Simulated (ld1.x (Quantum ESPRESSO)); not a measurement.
# A TM potential for bismuth, from input to tests, part 2 of 2

Aim: build the potential from the settings below, then test how well it stands in for the atom: other configurations, scattering, ghost states and the plane-wave cutoff that it needs.

ld1.x (Quantum ESPRESSO) 7.5; PBEsol, scalar-relativistic. Earlier steps stand in the parts before.

## 3. Configuration tests

The input, Bi.test.in:

```
 &input
   title='Bi', zed=83., rel=1, dft='PBESOL', iswitch=2,
   config='[Xe] 4f14 5d10 6s2 6p0 6d-2'
 /
 &test
   file_pseudo='Bi.UPF', nconf=8,
   configts(1)='6s2 6p0',
   configts(2)='6s2 6p3',
   configts(3)='6s2 6p2',
   configts(4)='6s2 6p1',
   configts(5)='6s1 6p4',
   configts(6)='6s2 6p3.3',
   configts(7)='6s1 6p0',
   configts(8)='6s2 6p2.5'
 /
```

The run is started by

```console
$ ld1.x < Bi.test.in > Bi.test.out
```

Bi.test.out, the pseudopotential blocks, each with the warnings that came before it:

```text
     ---------------------- Testing the pseudopotential ----------------------

     Bi
     scalar relativistic calculation

     atomic number is 83.00   valence charge is  5.00
     dft =PBESOL   lsd =0 sic =0 latt =0  beta=0.20 tr2=1.0E-14
     mesh =1283 r(mesh) = 100.09897 xmin = -7.00 dx = 0.01250

     n l     nl             e AE (Ry)        e PS (Ry)    De AE-PS (Ry)
     1 0     6S   1( 2.00)       -2.94625       -2.94626        0.00001
     2 1     6P   1( 0.00)       -2.02801       -2.02801       -0.00000

     eps = 7.6E-16  iter =  4

     Etot =  -43046.717493 Ry,  -21523.358746 Ha, -585680.428159 eV
     Etotps =   -41.263695 Ry,     -20.631848 Ha,    -561.421172 eV

     Ekin =       1.576376 Ry,       0.788188 Ha,      21.447691 eV
     Encl =     -11.554488 Ry,      -5.777244 Ha,    -157.206822 eV
     Ehrt =       1.781057 Ry,       0.890529 Ha,      24.232519 eV
     Ecxc =     -35.615519 Ry,     -17.807759 Ha,    -484.573816 eV
     (Ecc =     -33.698722 Ry,     -16.849361 Ha,    -458.494471 eV)
     Epseu=       2.548878 Ry,       1.274439 Ha,      34.679255 eV

     ---------------------- End of pseudopotential test ----------------------

     BEWARE! Errors in PS-KS equations
     Warning: n=1, l=0 expected 0 nodes, found 1
     Warning: n=2, l=1 expected 0 nodes, found 1
     ---------------------- Testing the pseudopotential ----------------------

     Bi
     scalar relativistic calculation

     atomic number is 83.00   valence charge is  5.00
     dft =PBESOL   lsd =0 sic =0 latt =0  beta=0.20 tr2=1.0E-14
     mesh =1283 r(mesh) = 100.09897 xmin = -7.00 dx = 0.01250

     n l     nl             e AE (Ry)        e PS (Ry)    De AE-PS (Ry)
     1 0     6S   1( 2.00)       -1.06829       -1.34714        0.27886  !
     2 1     6P   1( 3.00)       -0.33788       -0.43924        0.10136  !

     eps = 8.6E-15  iter = 16

     Etot =  -43050.142242 Ry,  -21525.071121 Ha, -585727.024246 eV
     Etotps =   -37.710745 Ry,     -18.855373 Ha,    -513.080829 eV
     dEtot_ae =      -3.424749 Ry
     dEtot_ps =       3.552950 Ry,   Delta E=      -6.977699 Ry

     Ekin =      -4.012023 Ry,      -2.006012 Ha,     -54.586358 eV
     Encl =       0.000000 Ry,       0.000000 Ha,       0.000000 eV
     Ehrt =       0.000000 Ry,       0.000000 Ha,       0.000000 eV
     Ecxc =     -33.698722 Ry,     -16.849361 Ha,    -458.494471 eV
     (Ecc =     -33.698722 Ry,     -16.849361 Ha,    -458.494471 eV)

     ---------------------- End of pseudopotential test ----------------------

     BEWARE! Errors in PS-KS equations
     ---------------------- Testing the pseudopotential ----------------------

     Bi
     scalar relativistic calculation

     atomic number is 83.00   valence charge is  5.00
     dft =PBESOL   lsd =0 sic =0 latt =0  beta=0.20 tr2=1.0E-14
     mesh =1283 r(mesh) = 100.09897 xmin = -7.00 dx = 0.01250

     n l     nl             e AE (Ry)        e PS (Ry)    De AE-PS (Ry)
     1 0     6S   1( 2.00)       -1.63122       -2.51630        0.88508  !
     2 1     6P   1( 2.00)       -0.84393       -1.03571        0.19178  !

     eps = 1.4E-16  iter = 19

     Etot =  -43049.558003 Ry,  -21524.779002 Ha, -585719.075275 eV
     Etotps =   -40.802748 Ry,     -20.401374 Ha,    -555.149668 eV
     dEtot_ae =      -2.840511 Ry
     dEtot_ps =       0.460947 Ry,   Delta E=      -3.301458 Ry

     Ekin =      -7.104026 Ry,      -3.552013 Ha,     -96.655197 eV
     Encl =       0.000000 Ry,       0.000000 Ha,       0.000000 eV
     Ehrt =       0.000000 Ry,       0.000000 Ha,       0.000000 eV
     Ecxc =     -33.698722 Ry,     -16.849361 Ha,    -458.494471 eV
     (Ecc =     -33.698722 Ry,     -16.849361 Ha,    -458.494471 eV)

     ---------------------- End of pseudopotential test ----------------------

     BEWARE! Errors in PS-KS equations
     ---------------------- Testing the pseudopotential ----------------------

     Bi
     scalar relativistic calculation

     atomic number is 83.00   valence charge is  5.00
     dft =PBESOL   lsd =0 sic =0 latt =0  beta=0.20 tr2=1.0E-14
     mesh =1283 r(mesh) = 100.09897 xmin = -7.00 dx = 0.01250

     n l     nl             e AE (Ry)        e PS (Ry)    De AE-PS (Ry)
     1 0     6S   1( 2.00)       -2.26423       -2.94626        0.68203  !
     2 1     6P   1( 1.00)       -1.41348       -1.39151       -0.02197  !

     eps = 7.2E-15  iter = 35

     Etot =  -43048.434196 Ry,  -21524.217098 Ha, -585703.785100 eV
     Etotps =   -42.655209 Ry,     -21.327604 Ha,    -580.353682 eV
     dEtot_ae =      -1.716704 Ry
     dEtot_ps =      -1.391514 Ry,   Delta E=      -0.325190 Ry

     Ekin =       0.184862 Ry,       0.092431 Ha,       2.515181 eV
     Encl =     -11.554488 Ry,      -5.777244 Ha,    -157.206820 eV
     Ehrt =       1.781057 Ry,       0.890529 Ha,      24.232519 eV
     Ecxc =     -35.615518 Ry,     -17.807759 Ha,    -484.573815 eV
     (Ecc =     -33.698722 Ry,     -16.849361 Ha,    -458.494471 eV)
     Epseu=       2.548878 Ry,       1.274439 Ha,      34.679254 eV

     ---------------------- End of pseudopotential test ----------------------

     BEWARE! Errors in PS-KS equations
     ---------------------- Testing the pseudopotential ----------------------

     Bi
     scalar relativistic calculation

     atomic number is 83.00   valence charge is  5.00
     dft =PBESOL   lsd =0 sic =0 latt =0  beta=0.20 tr2=1.0E-14
     mesh =1283 r(mesh) = 100.09897 xmin = -7.00 dx = 0.01250

     n l     nl             e AE (Ry)        e PS (Ry)    De AE-PS (Ry)
     1 0     6S   1( 1.00)       -1.14399       -1.46491        0.32091  !
     2 1     6P   1( 4.00)       -0.38744       -0.38744        0.00000

     eps = 4.7E-29  iter =  6

     Etot =  -43049.398724 Ry,  -21524.699362 Ha, -585716.908164 eV
     Etotps =   -36.713386 Ry,     -18.356693 Ha,    -499.511066 eV
     dEtot_ae =      -2.681231 Ry
     dEtot_ps =       4.550309 Ry,   Delta E=      -7.231540 Ry

     Ekin =      -3.014664 Ry,      -1.507332 Ha,     -41.016595 eV
     Encl =       0.000000 Ry,       0.000000 Ha,       0.000000 eV
     Ehrt =       0.000000 Ry,       0.000000 Ha,       0.000000 eV
     Ecxc =     -33.698722 Ry,     -16.849361 Ha,    -458.494471 eV
     (Ecc =     -33.698722 Ry,     -16.849361 Ha,    -458.494471 eV)

     ---------------------- End of pseudopotential test ----------------------

     BEWARE! Errors in PS-KS equations
     ---------------------- Testing the pseudopotential ----------------------

     Bi
     scalar relativistic calculation

     atomic number is 83.00   valence charge is  5.00
     dft =PBESOL   lsd =0 sic =0 latt =0  beta=0.20 tr2=1.0E-14
     mesh =1283 r(mesh) = 100.09897 xmin = -7.00 dx = 0.01250

     n l     nl             e AE (Ry)        e PS (Ry)    De AE-PS (Ry)
     1 0     6S   1( 2.00)       -0.91871       -0.15074       -0.76797  !
     2 1     6P   1( 3.30)       -0.20324       -0.44000        0.23676  !

     eps = 7.1E-16  iter = 23

     Etot =  -43050.223120 Ry,  -21525.111560 Ha, -585728.124650 eV
     Etotps =   -35.452201 Ry,     -17.726101 Ha,    -482.351772 eV
     dEtot_ae =      -3.505627 Ry
     dEtot_ps =       5.811494 Ry,   Delta E=      -9.317121 Ry

     Ekin =      -1.753479 Ry,      -0.876740 Ha,     -23.857301 eV
     Encl =       0.000000 Ry,       0.000000 Ha,       0.000000 eV
     Ehrt =       0.000000 Ry,       0.000000 Ha,       0.000000 eV
     Ecxc =     -33.698722 Ry,     -16.849361 Ha,    -458.494471 eV
     (Ecc =     -33.698722 Ry,     -16.849361 Ha,    -458.494471 eV)

     ---------------------- End of pseudopotential test ----------------------

     ---------------------- Testing the pseudopotential ----------------------

     Bi
     scalar relativistic calculation

     atomic number is 83.00   valence charge is  5.00
     dft =PBESOL   lsd =0 sic =0 latt =0  beta=0.20 tr2=1.0E-14
     mesh =1283 r(mesh) = 100.09897 xmin = -7.00 dx = 0.01250

     n l     nl             e AE (Ry)        e PS (Ry)    De AE-PS (Ry)
     1 0     6S   1( 1.00)       -3.74638       -3.77607        0.02970  !
     2 1     6P   1( 0.00)       -2.74699       -2.74699        0.00000

     eps = 1.1E-15  iter =  4

     Etot =  -43043.374908 Ry,  -21521.687454 Ha, -585634.949970 eV
     Etotps =   -37.905893 Ry,     -18.952946 Ha,    -515.735947 eV
     dEtot_ae =       3.342585 Ry
     dEtot_ps =       3.357802 Ry,   Delta E=      -0.015217 Ry

     Ekin =       0.866932 Ry,       0.433466 Ha,      11.795208 eV
     Encl =      -5.973928 Ry,      -2.986964 Ha,     -81.279436 eV
     Ehrt =       0.460686 Ry,       0.230343 Ha,       6.267949 eV
     Ecxc =     -34.680374 Ry,     -17.340187 Ha,    -471.850527 eV
     (Ecc =     -33.698722 Ry,     -16.849361 Ha,    -458.494471 eV)
     Epseu=       1.420792 Ry,       0.710396 Ha,      19.330859 eV

     ---------------------- End of pseudopotential test ----------------------

     BEWARE! Errors in PS-KS equations
     ---------------------- Testing the pseudopotential ----------------------

     Bi
     scalar relativistic calculation

     atomic number is 83.00   valence charge is  5.00
     dft =PBESOL   lsd =0 sic =0 latt =0  beta=0.20 tr2=1.0E-14
     mesh =1283 r(mesh) = 100.09897 xmin = -7.00 dx = 0.01250

     n l     nl             e AE (Ry)        e PS (Ry)    De AE-PS (Ry)
     1 0     6S   1( 2.00)       -1.33907       -2.94626        1.60719  !
     2 1     6P   1( 2.50)       -0.58131       -0.75570        0.17439  !

     eps = 4.4E-16  iter = 17

     Etot =  -43049.913437 Ry,  -21524.956718 Ha, -585723.911193 eV
     Etotps =   -43.152944 Ry,     -21.576472 Ha,    -587.125716 eV
     dEtot_ae =      -3.195944 Ry
     dEtot_ps =      -1.889249 Ry,   Delta E=      -1.306695 Ry

     Ekin =      -0.312873 Ry,      -0.156436 Ha,      -4.256852 eV
     Encl =     -11.554488 Ry,      -5.777244 Ha,    -157.206823 eV
     Ehrt =       1.781057 Ry,       0.890529 Ha,      24.232519 eV
     Ecxc =     -35.615519 Ry,     -17.807759 Ha,    -484.573816 eV
     (Ecc =     -33.698722 Ry,     -16.849361 Ha,    -458.494471 eV)
     Epseu=       2.548878 Ry,       1.274439 Ha,      34.679256 eV

     ---------------------- End of pseudopotential test ----------------------
```

6 tests gave no usable energy difference (6s2 6p3; 6s2 6p2; 6s2 6p1; 6s1 6p4; others).

Excitation and ionisation energies from 6s2 6p0, with the error of the potential. The frozen-core shift comes from a second all-electron run, not shown, with the core orbitals held at their reference shape; it is that run's ΔE less the relaxed one.

```csv
valence configuration,charge,ΔE all-electron (eV),error AE − PS (meV),frozen-core shift (meV)
6s1 6p0,+4,45.478,-207,+241
```

## 4. Does it scatter like the atom?

Taken from the files of the generation run. The phase is arctan(r·u′/u) with u = r·R, unwrapped, with energies in Ry. A pole is an energy at which the radial function vanishes at the test radius. The pseudo phase is shifted by a multiple of π to meet the all-electron one at the reference energy. Levels narrower than the energy grid can be missing from the poles. The last column is the largest difference on the grid between −1 and +1 Ry.

| channel | radius (bohr) | reference (Ry) | poles AE | poles PS | window around the reference with phases within 0.05 rad (Ry) | largest difference near zero (rad) |
| --- | --- | --- | --- | --- | --- | --- |
| s | 2.20 | -2.95 | -0.39 | -0.48 | below 2.0 | 0.020 |
| p | 2.20 | -2.03 | 2.07 | -2.26, 2.36 | above -2.2 | 0.035 |
| d | 2.20 | 0.15 | -3.69 | 0.89 | -0.8 to 0.4 | 1.600 |

Phases (rad) along the scan:

```csv
E (Ry),d AE,d PS,s AE,s PS
-5.00,1.171,-1.789,1.119,1.117
-4.48,0.761,-1.804,0.978,0.976
-3.96,-1.369,-1.821,0.673,0.670
-3.44,-1.653,-1.841,-0.053,-0.055
-2.92,-1.741,-1.866,-0.862,-0.862
-2.40,-1.801,-1.897,-1.221,-1.222
-1.88,-1.858,-1.937,-1.383,-1.385
-1.36,-1.926,-1.992,-1.473,-1.477
-0.84,-2.022,-2.072,-1.532,-1.538
-0.32,-2.177,-2.203,-1.576,-1.584
0.20,-2.472,-2.473,-1.612,-1.623
0.72,-3.058,-3.800,-1.643,-1.660
1.24,-3.760,-5.566,-1.673,-1.698
1.76,-4.164,-6.356,-1.705,-1.743
2.28,-4.364,-6.940,-1.739,-1.803
2.80,-4.476,-7.260,-1.780,-1.895
3.32,-4.548,-7.437,-1.833,-2.076
3.84,-4.599,-7.545,-1.908,-2.566
4.36,-4.637,-7.617,-2.026,-3.680
4.88,-4.667,-7.668,-2.244,-4.255
```

## 5. Cutoff and ghost test in a Bessel basis

A separate test, outside the generator: the pseudo-atom's Hamiltonian at the reference potential is diagonalised in spherical Bessel functions j_l(qr) that vanish at 20 bohr, with q² up to the cutoff.

All-electron valence levels (Ry): 6s -2.9463, 6p -2.0280. The lowest levels of each channel (Ry) by cutoff; the last column sums, over occupied levels, occupation times the distance from the level at 400 Ry. A positive value at high cutoff is not a bound level.

```csv
cutoff (Ry),s #1,s #2,p #1,p #2,d #1,f #1,Σ f·Δε (mRy)
8,-2.9459,-2.4032,-2.0088,-0.8749,-2.4728,-0.7238,2.2
12,-4.4977,-2.9273,-2.0232,-0.8750,-3.1877,-0.7431,39.3
18,-6.8136,-2.9335,-2.0276,-0.8883,-3.7270,-0.7577,26.9
25,-7.8166,-2.9420,-2.0276,-1.7046,-3.8574,-0.7651,9.9
30,-8.1699,-2.9454,-2.0454,-2.0276,-3.8742,-0.7672,3.0
40,-8.3785,-2.9465,-2.2355,-2.0278,-3.8821,-0.7686,0.9
50,-8.3978,-2.9467,-2.2645,-2.0284,-3.9310,-0.7689,0.5
400,-8.4004,-2.9469,-2.2731,-2.0286,-9.8926,-0.7690,0.0
```

The sum stays within 10 mRy from 25 Ry and within 1 mRy from 40 Ry. The sum leaves out empty levels, which can need more. Ghost test: ghost states, bound below the all-electron valence or empty levels of the same l: d at -134.6 eV, s at -114.3 eV, p at -30.9 eV.

## 6. Results

The summary covers parts 1 to 2.

| quantity | value |
| --- | --- |
| cutoffs for 10 and 1 mRy, occupied levels | 25 Ry and 40 Ry |
| bound ghosts | d at -134.60 eV, s at -114.29 eV, p at -30.93 eV |
| largest test error (AE − PS) | -207 meV, for 6s1 6p0 (6 tests unsolved) |
| largest phase difference near zero energy, channels read | 1.600 rad |

In words: It has a bound ghost (d, s, p), a state that the atom doesn't have, and that rules the file out. The worst unpolarised test, 6s1 6p0, is off by 207 meV on 45.5 eV; by total energies transferability rates as poor. Freezing the core accounts for most of it. Of the tests 6 gave no usable energy difference, which is a warning in itself. The potential is soft on the atom at that tolerance: the looser tolerance needs 25 Ry. Of the channels read, d scatters worst near zero energy, by up to 1.60 rad. These are tests on the free atom; a crystal test is still owed.

Time and hardware: the calculation behind this needed 2.7 s (wall time) on one thread of Arm Neoverse V2. The machine was shared with other jobs.
